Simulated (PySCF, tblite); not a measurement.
# CH₃BGeO: diradical character, part 3 of 4

tblite 0.8.0 and PySCF 2.14.0. Atoms count from 0. Earlier steps stand in the parts before.

## 14. Diradical character: CASSCF and SC-NEVPT2/def2-SVP (4,4), geometry of multiplicity 1

What the job is given:

```
{"job": {"kind": "cas", "basis": "def2-SVP", "active": "natural", "max": 8}, "charge": 0, "high_spin_multiplicity": 3}
Ge    -0.096031    -0.578717    -1.266955
B      1.363075    -0.122013     0.055162
C     -1.381104     0.051273     0.166089
O     -1.647278     1.220045     0.037328
H      1.920232    -0.995432     0.686204
H      1.719019     1.022760     0.220561
H     -1.871343    -0.588108     0.947056
```

With the program's defaults for keys left out, this is: CASSCF and SC-NEVPT2/def2-SVP spin states, gas phase.

The log of the run:

```text
start orbitals: natural orbitals of the high-spin HF determinant (converged)
active space: 4 electrons in 4 orbitals, 25 closed; orbitals optimised for multiplicities 3 1
macro   0  E = -2214.0631089447  dE =  0.000e+00  |g| = 1.369e-01
macro   1  E = -2214.0706865238  dE = -7.578e-03  |g| = 4.803e-02
macro   2  E = -2214.0716642801  dE = -9.778e-04  |g| = 2.224e-02
macro   3  E = -2214.0718302962  dE = -1.660e-04  |g| = 1.176e-02
macro   4  E = -2214.0719390805  dE = -1.088e-04  |g| = 9.230e-03
macro   5  E = -2214.0719656375  dE = -2.656e-05  |g| = 7.522e-03
macro   6  E = -2214.0719766987  dE = -1.106e-05  |g| = 2.630e-03
macro   7  E = -2214.0719789600  dE = -2.261e-06  |g| = 1.550e-03
macro   8  E = -2214.0719802336  dE = -1.274e-06  |g| = 1.055e-03
macro   9  E = -2214.0719808287  dE = -5.951e-07  |g| = 6.839e-04
macro  10  E = -2214.0719810566  dE = -2.279e-07  |g| = 3.716e-04
macro  11  E = -2214.0719811125  dE = -5.592e-08  |g| = 1.776e-04
CASSCF converged, mean energy = -2214.0719811125
2S+1 = 3  root 0  E(CAS) = -2214.04583444  E(NEVPT2) = -2214.59489106  occupations 1.918 1.001 1.000 0.080
2S+1 = 3  root 1  E(CAS) = -2213.84212569  E(NEVPT2) = -2214.41758088  occupations 1.938 1.000 0.995 0.067
2S+1 = 1  root 0  E(CAS) = -2214.09812778  E(NEVPT2) = -2214.65538003  occupations 1.943 1.919 0.078 0.060
2S+1 = 1  root 1  E(CAS) = -2213.95484663  E(NEVPT2) = -2214.54654234  occupations 1.917 1.037 0.965 0.081
2S+1 = 1  root 2  E(CAS) = -2213.83214250  E(NEVPT2) = -2214.41806174  occupations 1.935 1.911 0.113 0.041
D(spin-spin) = -0.1628 cm-1, E/D = 0.298
D(spin-orbit) = -3.5995 cm-1, D(total) = -3.4456 cm-1, E/D = 0.017
```

Run time: 3.4 s. Hardware: 1 thread of Arm Neoverse N1, shared host; peak memory 0.45 GiB.

From this job:

| quantity | value |
| --- | --- |
| low less high spin (NEVPT2) | -38.0 kcal/mol |
| diradical index y0 | 0.08 |
| zero-field D | -3.446 cm⁻¹ |

## 15. Diradical character: CASSCF and SC-NEVPT2/def2-SVP (6,6), geometry of multiplicity 1

The job, as its differences from that of step 14:

```diff
@@ -1,2 +1,2 @@
-{"job": {"kind": "cas", "basis": "def2-SVP", "active": "natural", "max": 8}, "charge": 0, "high_spin_multiplicity": 3}
+{"job": {"kind": "cas", "basis": "def2-SVP", "active": "natural", "max": 6, "thr": 0.006, "orbitals": "average"}, "charge": 0, "high_spin_multiplicity": 3}
 Ge    -0.096031    -0.578717    -1.266955
```

Level: CASSCF and SC-NEVPT2/def2-SVP spin states, gas phase.

The log of the run:

```text
start orbitals: natural orbitals of the high-spin HF determinant (converged)
active space: 6 electrons in 6 orbitals, 24 closed; orbitals optimised for multiplicities 3 1
macro   0  E = -2214.0734053369  dE =  0.000e+00  |g| = 1.386e-01
macro   1  E = -2214.0786403120  dE = -5.235e-03  |g| = 4.218e-02
macro   2  E = -2214.0806965855  dE = -2.056e-03  |g| = 3.391e-02
macro   3  E = -2214.0822328149  dE = -1.536e-03  |g| = 5.142e-02
macro   4  E = -2214.0833350321  dE = -1.102e-03  |g| = 4.061e-02
macro   5  E = -2214.0843791669  dE = -1.044e-03  |g| = 2.211e-02
macro   6  E = -2214.0848934387  dE = -5.143e-04  |g| = 2.415e-02
macro   7  E = -2214.0852733221  dE = -3.799e-04  |g| = 1.982e-02
macro   8  E = -2214.0854664612  dE = -1.931e-04  |g| = 1.127e-02
macro   9  E = -2214.0855262147  dE = -5.975e-05  |g| = 6.883e-03
macro  10  E = -2214.0855495157  dE = -2.330e-05  |g| = 5.522e-03
macro  11  E = -2214.0855622466  dE = -1.273e-05  |g| = 4.133e-03
macro  12  E = -2214.0855683114  dE = -6.065e-06  |g| = 2.385e-03
macro  13  E = -2214.0855702451  dE = -1.934e-06  |g| = 1.276e-03
macro  14  E = -2214.0855708529  dE = -6.079e-07  |g| = 8.360e-04
macro  15  E = -2214.0855710491  dE = -1.961e-07  |g| = 2.969e-04
macro  16  E = -2214.0855711714  dE = -1.223e-07  |g| = 3.132e-04
macro  17  E = -2214.0855711973  dE = -2.590e-08  |g| = 2.324e-04
CASSCF converged, mean energy = -2214.0855711973
2S+1 = 3  root 0  E(CAS) = -2214.05899204  E(NEVPT2) = -2214.59410624  occupations 1.977 1.918 1.003 1.000 0.081 0.021
2S+1 = 3  root 1  E(CAS) = -2213.87396548  E(NEVPT2) = -2214.45721353  occupations 1.911 1.880 1.044 1.000 0.096 0.069
2S+1 = 1  root 0  E(CAS) = -2214.11215035  E(NEVPT2) = -2214.65488516  occupations 1.983 1.943 1.919 0.079 0.055 0.021
2S+1 = 1  root 1  E(CAS) = -2213.99594219  E(NEVPT2) = -2214.54927425  occupations 1.969 1.917 1.042 0.960 0.082 0.030
2S+1 = 1  root 2  E(CAS) = -2213.86462337  E(NEVPT2) = -2214.42225340  occupations 1.967 1.926 1.911 0.118 0.072 0.006
D(spin-spin) = 0.1631 cm-1, E/D = 0.235
D(spin-orbit) = -4.7337 cm-1, D(total) = -4.5718 cm-1, E/D = 0.085
```

It took 5.2 s on 1 thread of Arm Neoverse N1, shared host; peak memory 0.45 GiB.

Key values:

| quantity | value |
| --- | --- |
| low less high spin (NEVPT2) | -38.1 kcal/mol |
| diradical index y0 | 0.08 |
| zero-field D | -4.572 cm⁻¹ |

## 16. Diradical character: HF/def2-SVP, geometry of multiplicity 1

What the job is given:

```
{"job": {"kind": "bs", "xc": "HF", "basis": "def2-SVP", "rks": true, "grid": 1}, "charge": 0, "high_spin_multiplicity": 3}
Ge    -0.096031    -0.578717    -1.266955
B      1.363075    -0.122013     0.055162
C     -1.381104     0.051273     0.166089
O     -1.647278     1.220045     0.037328
H      1.920232    -0.995432     0.686204
H      1.719019     1.022760     0.220561
H     -1.871343    -0.588108     0.947056
```

With the program's defaults for keys left out, this is: HF/def2-SVP high-spin, broken-symmetry and restricted single points, gas phase.

The log of the run:

```text
high-spin state, multiplicity 3
final grid: 62784 points
cycle   1  E = -2213.8446150543  dE = -2.564e-01  |g| = 5.110e-01  |ddm| = 2.006e+00
cycle   2  E = -2213.9245787529  dE = -7.996e-02  |g| = 4.460e-01  |ddm| = 7.435e-01
cycle   3  E = -2214.0045324649  dE = -7.995e-02  |g| = 6.195e-02  |ddm| = 3.625e-01
cycle   4  E = -2214.0129869173  dE = -8.454e-03  |g| = 3.034e-02  |ddm| = 1.738e-01
cycle   5  E = -2214.0157107974  dE = -2.724e-03  |g| = 1.718e-02  |ddm| = 1.003e-01
cycle   6  E = -2214.0169357846  dE = -1.225e-03  |g| = 9.005e-03  |ddm| = 8.208e-02
cycle   7  E = -2214.0172830441  dE = -3.473e-04  |g| = 5.992e-03  |ddm| = 4.024e-02
cycle   8  E = -2214.0174494406  dE = -1.664e-04  |g| = 4.903e-03  |ddm| = 2.351e-02
cycle   9  E = -2214.0175754565  dE = -1.260e-04  |g| = 4.177e-03  |ddm| = 2.050e-02
cycle  10  E = -2214.0176936796  dE = -1.182e-04  |g| = 3.677e-03  |ddm| = 2.067e-02
cycle  11  E = -2214.0178013979  dE = -1.077e-04  |g| = 3.173e-03  |ddm| = 1.987e-02
cycle  12  E = -2214.0179364531  dE = -1.351e-04  |g| = 2.559e-03  |ddm| = 3.031e-02
cycle  13  E = -2214.0180328999  dE = -9.645e-05  |g| = 1.363e-03  |ddm| = 3.410e-02
cycle  14  E = -2214.0180533333  dE = -2.043e-05  |g| = 8.018e-04  |ddm| = 1.444e-02
cycle  15  E = -2214.0180588229  dE = -5.490e-06  |g| = 4.751e-04  |ddm| = 7.044e-03
cycle  16  E = -2214.0180604503  dE = -1.627e-06  |g| = 3.275e-04  |ddm| = 3.451e-03
cycle  17  E = -2214.0180610921  dE = -6.418e-07  |g| = 2.447e-04  |ddm| = 1.695e-03
cycle  18  E = -2214.0180615424  dE = -4.502e-07  |g| = 1.895e-04  |ddm| = 1.621e-03
cycle  19  E = -2214.0180619201  dE = -3.778e-07  |g| = 1.257e-04  |ddm| = 1.982e-03
cycle  20  E = -2214.0180620716  dE = -1.515e-07  |g| = 7.716e-05  |ddm| = 1.435e-03
cycle  21  E = -2214.0180621077  dE = -3.611e-08  |g| = 5.553e-05  |ddm| = 6.633e-04
cycle  22  E = -2214.0180621201  dE = -1.242e-08  |g| = 4.113e-05  |ddm| = 3.543e-04
cycle  23  E = -2214.0180621298  dE = -9.687e-09  |g| = 2.702e-05  |ddm| = 2.565e-04
converged SCF energy = -2214.0180621298

broken-symmetry state, M_S = 0, start: spins of the second site flipped
final grid: 30376 points
cycle   1  E = -2214.0300317827  dE = -3.873e-02  |g| = 6.080e-02  |ddm| = 3.445e-01
cycle   2  E = -2214.0434511751  dE = -1.342e-02  |g| = 3.870e-02  |ddm| = 1.842e-01
cycle   3  E = -2214.0530415582  dE = -9.590e-03  |g| = 2.201e-02  |ddm| = 2.247e-01
cycle   4  E = -2214.0563470709  dE = -3.306e-03  |g| = 1.340e-02  |ddm| = 1.438e-01
cycle   5  E = -2214.0578677573  dE = -1.521e-03  |g| = 7.083e-03  |ddm| = 1.265e-01
cycle   6  E = -2214.0583597977  dE = -4.920e-04  |g| = 4.235e-03  |ddm| = 8.027e-02
cycle   7  E = -2214.0584937518  dE = -1.340e-04  |g| = 3.158e-03  |ddm| = 3.500e-02
cycle   8  E = -2214.0585857251  dE = -9.197e-05  |g| = 2.447e-03  |ddm| = 3.325e-02
cycle   9  E = -2214.0586596951  dE = -7.397e-05  |g| = 1.432e-03  |ddm| = 3.787e-02
cycle  10  E = -2214.0586944159  dE = -3.472e-05  |g| = 9.460e-04  |ddm| = 3.096e-02
cycle  11  E = -2214.0587095891  dE = -1.517e-05  |g| = 6.340e-04  |ddm| = 2.246e-02
cycle  12  E = -2214.0587162656  dE = -6.677e-06  |g| = 4.210e-04  |ddm| = 1.697e-02
cycle  13  E = -2214.0587186513  dE = -2.386e-06  |g| = 2.864e-04  |ddm| = 9.437e-03
cycle  14  E = -2214.0587194556  dE = -8.043e-07  |g| = 2.179e-04  |ddm| = 4.459e-03
cycle  15  E = -2214.0587198794  dE = -4.238e-07  |g| = 1.746e-04  |ddm| = 2.722e-03
cycle  16  E = -2214.0587200933  dE = -2.139e-07  |g| = 1.467e-04  |ddm| = 1.027e-03
cycle  17  E = -2214.0587202645  dE = -1.712e-07  |g| = 1.283e-04  |ddm| = 8.501e-04
cycle  18  E = -2214.0587204138  dE = -1.493e-07  |g| = 1.063e-04  |ddm| = 9.350e-04
cycle  19  E = -2214.0587205487  dE = -1.350e-07  |g| = 8.310e-05  |ddm| = 1.040e-03
cycle  20  E = -2214.0587206309  dE = -8.219e-08  |g| = 6.051e-05  |ddm| = 1.068e-03
cycle  21  E = -2214.0587206596  dE = -2.867e-08  |g| = 4.826e-05  |ddm| = 6.028e-04
cycle  22  E = -2214.0587206742  dE = -1.467e-08  |g| = 3.965e-05  |ddm| = 4.292e-04
cycle  23  E = -2214.0587206837  dE = -9.455e-09  |g| = 3.670e-05  |ddm| = 2.137e-04
converged SCF energy = -2214.0587206837

<S^2> high spin = 2.0991, broken symmetry = 0.0554
E(HS) - E(BS) = 8923.52 cm-1
J_noodleman = -8923.52 cm-1
J_unprojected = -4461.76 cm-1
J_yamaguchi = -4366.33 cm-1

restricted closed-shell singlet
final grid: 30376 points
cycle   1  E = -2214.0578678498  dE = -5.771e-03  |g| = 2.951e-02  |ddm| = 2.491e-01
cycle   2  E = -2214.0584168559  dE = -5.490e-04  |g| = 1.795e-02  |ddm| = 6.927e-02
cycle   3  E = -2214.0585533326  dE = -1.365e-04  |g| = 8.445e-03  |ddm| = 2.347e-02
cycle   4  E = -2214.0586506315  dE = -9.730e-05  |g| = 4.197e-03  |ddm| = 2.623e-02
cycle   5  E = -2214.0586715659  dE = -2.093e-05  |g| = 1.906e-03  |ddm| = 1.172e-02
cycle   6  E = -2214.0586773390  dE = -5.773e-06  |g| = 5.317e-04  |ddm| = 8.154e-03
cycle   7  E = -2214.0586778145  dE = -4.755e-07  |g| = 2.527e-04  |ddm| = 2.240e-03
cycle   8  E = -2214.0586779270  dE = -1.126e-07  |g| = 1.218e-04  |ddm| = 1.020e-03
cycle   9  E = -2214.0586779579  dE = -3.089e-08  |g| = 5.505e-05  |ddm| = 5.529e-04
cycle  10  E = -2214.0586779652  dE = -7.239e-09  |g| = 2.372e-05  |ddm| = 2.864e-04
converged SCF energy = -2214.0586779652
```

Wall time 3.8 s (1 thread of Arm Neoverse N1, shared host); peak memory 0.45 GiB.

J and the spin gap of this run are not to be taken as properties: the broken-symmetry state has ⟨S²⟩ 0.06 where antiparallel sites give about 1.0, so the electrons meant to stay apart are largely paired.

In short:

| quantity | value |
| --- | --- |
| closed shell less high spin | -25.5 kcal/mol |

## 17. Diradical character: LC-wPBE/def2-SVP, geometry of multiplicity 1

The job, as its differences from that of step 16:

```diff
@@ -1,2 +1,2 @@
-{"job": {"kind": "bs", "xc": "HF", "basis": "def2-SVP", "rks": true, "grid": 1}, "charge": 0, "high_spin_multiplicity": 3}
+{"job": {"kind": "bs", "xc": "LC-wPBE", "basis": "def2-SVP", "rks": true, "grid": 1}, "charge": 0, "high_spin_multiplicity": 3}
 Ge    -0.096031    -0.578717    -1.266955
```

Level: LC-wPBE/def2-SVP high-spin, broken-symmetry and restricted single points, gas phase.

The log of the run:

```text
high-spin state, multiplicity 3
final grid: 30376 points
cycle   1  E = -2216.0709207662  dE = -2.283e-02  |g| = 1.500e-01  |ddm| = 2.898e-01
cycle   2  E = -2216.0734642832  dE = -2.544e-03  |g| = 1.322e-01  |ddm| = 1.544e-01
cycle   3  E = -2216.0771345997  dE = -3.670e-03  |g| = 1.689e-02  |ddm| = 6.260e-02
cycle   4  E = -2216.0777604295  dE = -6.258e-04  |g| = 1.465e-02  |ddm| = 3.805e-02
cycle   5  E = -2216.0781846644  dE = -4.242e-04  |g| = 7.367e-03  |ddm| = 3.371e-02
cycle   6  E = -2216.0784739150  dE = -2.893e-04  |g| = 3.325e-03  |ddm| = 4.058e-02
cycle   7  E = -2216.0785287129  dE = -5.480e-05  |g| = 1.906e-03  |ddm| = 1.677e-02
cycle   8  E = -2216.0785505261  dE = -2.181e-05  |g| = 1.163e-03  |ddm| = 1.062e-02
cycle   9  E = -2216.0785615638  dE = -1.104e-05  |g| = 8.045e-04  |ddm| = 7.767e-03
cycle  10  E = -2216.0785686826  dE = -7.119e-06  |g| = 6.379e-04  |ddm| = 6.351e-03
cycle  11  E = -2216.0785746583  dE = -5.976e-06  |g| = 4.389e-04  |ddm| = 7.680e-03
cycle  12  E = -2216.0785779589  dE = -3.301e-06  |g| = 2.703e-04  |ddm| = 7.576e-03
cycle  13  E = -2216.0785791713  dE = -1.212e-06  |g| = 1.831e-04  |ddm| = 5.060e-03
cycle  14  E = -2216.0785793504  dE = -1.791e-07  |g| = 1.310e-04  |ddm| = 1.560e-03
cycle  15  E = -2216.0785794240  dE = -7.361e-08  |g| = 5.712e-05  |ddm| = 1.300e-03
cycle  16  E = -2216.0785794332  dE = -9.187e-09  |g| = 3.710e-05  |ddm| = 5.710e-04
converged SCF energy = -2216.0785794332

broken-symmetry state, M_S = 0, start: spins of the second site flipped
final grid: 30376 points
cycle   1  E = -2216.1007124145  dE = -3.754e-02  |g| = 5.955e-02  |ddm| = 3.359e-01
cycle   2  E = -2216.1164302977  dE = -1.572e-02  |g| = 4.021e-02  |ddm| = 2.074e-01
cycle   3  E = -2216.1283197008  dE = -1.189e-02  |g| = 2.891e-02  |ddm| = 2.439e-01
cycle   4  E = -2216.1322731167  dE = -3.953e-03  |g| = 1.978e-02  |ddm| = 1.305e-01
cycle   5  E = -2216.1356997758  dE = -3.427e-03  |g| = 1.316e-02  |ddm| = 1.742e-01
cycle   6  E = -2216.1369623768  dE = -1.263e-03  |g| = 8.203e-03  |ddm| = 1.123e-01
cycle   7  E = -2216.1374713083  dE = -5.089e-04  |g| = 5.235e-03  |ddm| = 7.039e-02
cycle   8  E = -2216.1378152614  dE = -3.440e-04  |g| = 2.980e-03  |ddm| = 7.637e-02
cycle   9  E = -2216.1379273812  dE = -1.121e-04  |g| = 1.540e-03  |ddm| = 5.086e-02
cycle  10  E = -2216.1379459789  dE = -1.860e-05  |g| = 9.839e-04  |ddm| = 1.520e-02
cycle  11  E = -2216.1379539372  dE = -7.958e-06  |g| = 5.657e-04  |ddm| = 9.855e-03
cycle  12  E = -2216.1379568147  dE = -2.878e-06  |g| = 3.406e-04  |ddm| = 7.224e-03
cycle  13  E = -2216.1379575537  dE = -7.390e-07  |g| = 2.434e-04  |ddm| = 2.367e-03
cycle  14  E = -2216.1379578410  dE = -2.873e-07  |g| = 1.455e-04  |ddm| = 1.638e-03
cycle  15  E = -2216.1379579559  dE = -1.148e-07  |g| = 8.708e-05  |ddm| = 9.129e-04
cycle  16  E = -2216.1379579936  dE = -3.778e-08  |g| = 6.199e-05  |ddm| = 5.513e-04
cycle  17  E = -2216.1379580127  dE = -1.911e-08  |g| = 3.183e-05  |ddm| = 3.644e-04
cycle  18  E = -2216.1379580219  dE = -9.179e-09  |g| = 2.399e-05  |ddm| = 2.285e-04
converged SCF energy = -2216.1379580219

<S^2> high spin = 2.0224, broken symmetry = 0.0000
E(HS) - E(BS) = 13032.09 cm-1
J_noodleman = -13032.09 cm-1
J_unprojected = -6516.05 cm-1
J_yamaguchi = -6443.94 cm-1

restricted closed-shell singlet
final grid: 30376 points
cycle   1  E = -2216.1372928347  dE = -4.326e-03  |g| = 3.390e-02  |ddm| = 2.509e-01
cycle   2  E = -2216.1376624198  dE = -3.696e-04  |g| = 3.036e-02  |ddm| = 7.115e-02
cycle   3  E = -2216.1378681936  dE = -2.058e-04  |g| = 9.523e-03  |ddm| = 2.999e-02
cycle   4  E = -2216.1379224839  dE = -5.429e-05  |g| = 3.980e-03  |ddm| = 1.609e-02
cycle   5  E = -2216.1379513529  dE = -2.887e-05  |g| = 1.727e-03  |ddm| = 1.691e-02
cycle   6  E = -2216.1379562018  dE = -4.849e-06  |g| = 9.428e-04  |ddm| = 6.050e-03
cycle   7  E = -2216.1379577971  dE = -1.595e-06  |g| = 2.791e-04  |ddm| = 4.660e-03
cycle   8  E = -2216.1379579382  dE = -1.411e-07  |g| = 9.431e-05  |ddm| = 1.463e-03
cycle   9  E = -2216.1379579521  dE = -1.394e-08  |g| = 4.659e-05  |ddm| = 4.048e-04
cycle  10  E = -2216.1379579546  dE = -2.471e-09  |g| = 1.941e-05  |ddm| = 1.473e-04
converged SCF energy = -2216.1379579546
```

Run time: 28 s. Hardware: 1 thread of Arm Neoverse N1, shared host; peak memory 0.45 GiB.

The broken-symmetry state collapsed to a closed shell, so its J has no meaning.

Key values:

| quantity | value |
| --- | --- |
| closed shell less high spin | -37.3 kcal/mol |

## 18. Diradical character: TPSSh/def2-SVP, geometry of multiplicity 1

The job, as its differences from that of step 17:

```diff
@@ -1,2 +1,2 @@
-{"job": {"kind": "bs", "xc": "LC-wPBE", "basis": "def2-SVP", "rks": true, "grid": 1}, "charge": 0, "high_spin_multiplicity": 3}
+{"job": {"kind": "bs", "xc": "TPSSh", "basis": "def2-SVP", "rks": true, "grid": 2}, "charge": 0, "high_spin_multiplicity": 3}
 Ge    -0.096031    -0.578717    -1.266955
```

Method: TPSSh/def2-SVP high-spin, broken-symmetry and restricted single points, gas phase.

The log of the run:

```text
high-spin state, multiplicity 3
final grid: 62784 points
cycle   1  E = -2216.4330411348  dE = -2.530e-02  |g| = 1.826e-01  |ddm| = 5.612e-01
cycle   2  E = -2216.4031711019  dE =  2.987e-02  |g| = 3.267e-01  |ddm| = 3.815e-01
cycle   3  E = -2216.4414546305  dE = -3.828e-02  |g| = 9.610e-02  |ddm| = 3.171e-01
cycle   4  E = -2216.4446681463  dE = -3.214e-03  |g| = 1.353e-02  |ddm| = 7.682e-02
cycle   5  E = -2216.4448729775  dE = -2.048e-04  |g| = 9.253e-03  |ddm| = 4.603e-02
cycle   6  E = -2216.4449846361  dE = -1.117e-04  |g| = 5.073e-03  |ddm| = 2.469e-02
cycle   7  E = -2216.4450335414  dE = -4.891e-05  |g| = 2.975e-03  |ddm| = 2.321e-02
cycle   8  E = -2216.4450484603  dE = -1.492e-05  |g| = 1.261e-03  |ddm| = 1.139e-02
cycle   9  E = -2216.4450524362  dE = -3.976e-06  |g| = 1.148e-03  |ddm| = 7.255e-03
cycle  10  E = -2216.4450555238  dE = -3.088e-06  |g| = 9.344e-04  |ddm| = 6.831e-03
cycle  11  E = -2216.4450577665  dE = -2.243e-06  |g| = 3.215e-04  |ddm| = 8.375e-03
cycle  12  E = -2216.4450580432  dE = -2.766e-07  |g| = 1.547e-04  |ddm| = 2.914e-03
cycle  13  E = -2216.4450580901  dE = -4.699e-08  |g| = 6.385e-05  |ddm| = 1.072e-03
cycle  14  E = -2216.4450580985  dE = -8.329e-09  |g| = 1.331e-05  |ddm| = 7.286e-04
converged SCF energy = -2216.4450580985

broken-symmetry state, M_S = 0, start: spins of the second site flipped
final grid: 62784 points
cycle   1  E = -2216.4963291541  dE = -6.599e-02  |g| = 7.755e-02  |ddm| = 8.659e-01
cycle   2  E = -2216.4925480443  dE =  3.781e-03  |g| = 1.479e-01  |ddm| = 3.433e-01
cycle   3  E = -2216.5039347280  dE = -1.139e-02  |g| = 4.545e-02  |ddm| = 1.907e-01
cycle   4  E = -2216.5053574077  dE = -1.423e-03  |g| = 2.027e-02  |ddm| = 7.210e-02
cycle   5  E = -2216.5061706335  dE = -8.132e-04  |g| = 8.334e-03  |ddm| = 6.703e-02
cycle   6  E = -2216.5066340603  dE = -4.634e-04  |g| = 6.129e-03  |ddm| = 7.287e-02
cycle   7  E = -2216.5067788292  dE = -1.448e-04  |g| = 3.921e-03  |ddm| = 4.206e-02
cycle   8  E = -2216.5068260099  dE = -4.718e-05  |g| = 1.356e-03  |ddm| = 2.746e-02
cycle   9  E = -2216.5068307372  dE = -4.727e-06  |g| = 4.366e-04  |ddm| = 9.073e-03
cycle  10  E = -2216.5068311810  dE = -4.438e-07  |g| = 1.509e-04  |ddm| = 2.550e-03
cycle  11  E = -2216.5068312340  dE = -5.303e-08  |g| = 7.458e-05  |ddm| = 6.334e-04
cycle  12  E = -2216.5068312540  dE = -1.997e-08  |g| = 3.458e-05  |ddm| = 4.854e-04
cycle  13  E = -2216.5068312555  dE = -1.496e-09  |g| = 5.062e-05  |ddm| = 1.525e-04
converged SCF energy = -2216.5068312555

<S^2> high spin = 2.0166, broken symmetry = 0.0000
E(HS) - E(BS) = 13557.64 cm-1
J_noodleman = -13557.64 cm-1
J_unprojected = -6778.82 cm-1
J_yamaguchi = -6722.96 cm-1

restricted closed-shell singlet
final grid: 62784 points
cycle   1  E = -2216.4928979471  dE =  7.596e-03  |g| = 2.270e-01  |ddm| = 4.601e-01
cycle   2  E = -2216.4265822175  dE =  6.632e-02  |g| = 5.707e-01  |ddm| = 8.196e-01
cycle   3  E = -2216.5060228748  dE = -7.944e-02  |g| = 4.522e-02  |ddm| = 5.625e-01
cycle   4  E = -2216.5067172179  dE = -6.943e-04  |g| = 1.854e-02  |ddm| = 9.311e-02
cycle   5  E = -2216.5068279152  dE = -1.107e-04  |g| = 3.875e-03  |ddm| = 2.877e-02
cycle   6  E = -2216.5068310215  dE = -3.106e-06  |g| = 8.252e-04  |ddm| = 5.118e-03
cycle   7  E = -2216.5068311901  dE = -1.686e-07  |g| = 4.207e-04  |ddm| = 1.536e-03
cycle   8  E = -2216.5068312541  dE = -6.406e-08  |g| = 9.554e-05  |ddm| = 6.678e-04
cycle   9  E = -2216.5068312570  dE = -2.863e-09  |g| = 2.457e-05  |ddm| = 1.339e-04
converged SCF energy = -2216.5068312570
```

It took 34 s on 1 thread of Arm Neoverse N1, shared host; peak memory 0.45 GiB.

The broken-symmetry state collapsed to a closed shell, so its J has no meaning.

From this job:

| quantity | value |
| --- | --- |
| closed shell less high spin | -38.8 kcal/mol |

(Part 3 of 4 ends here.)
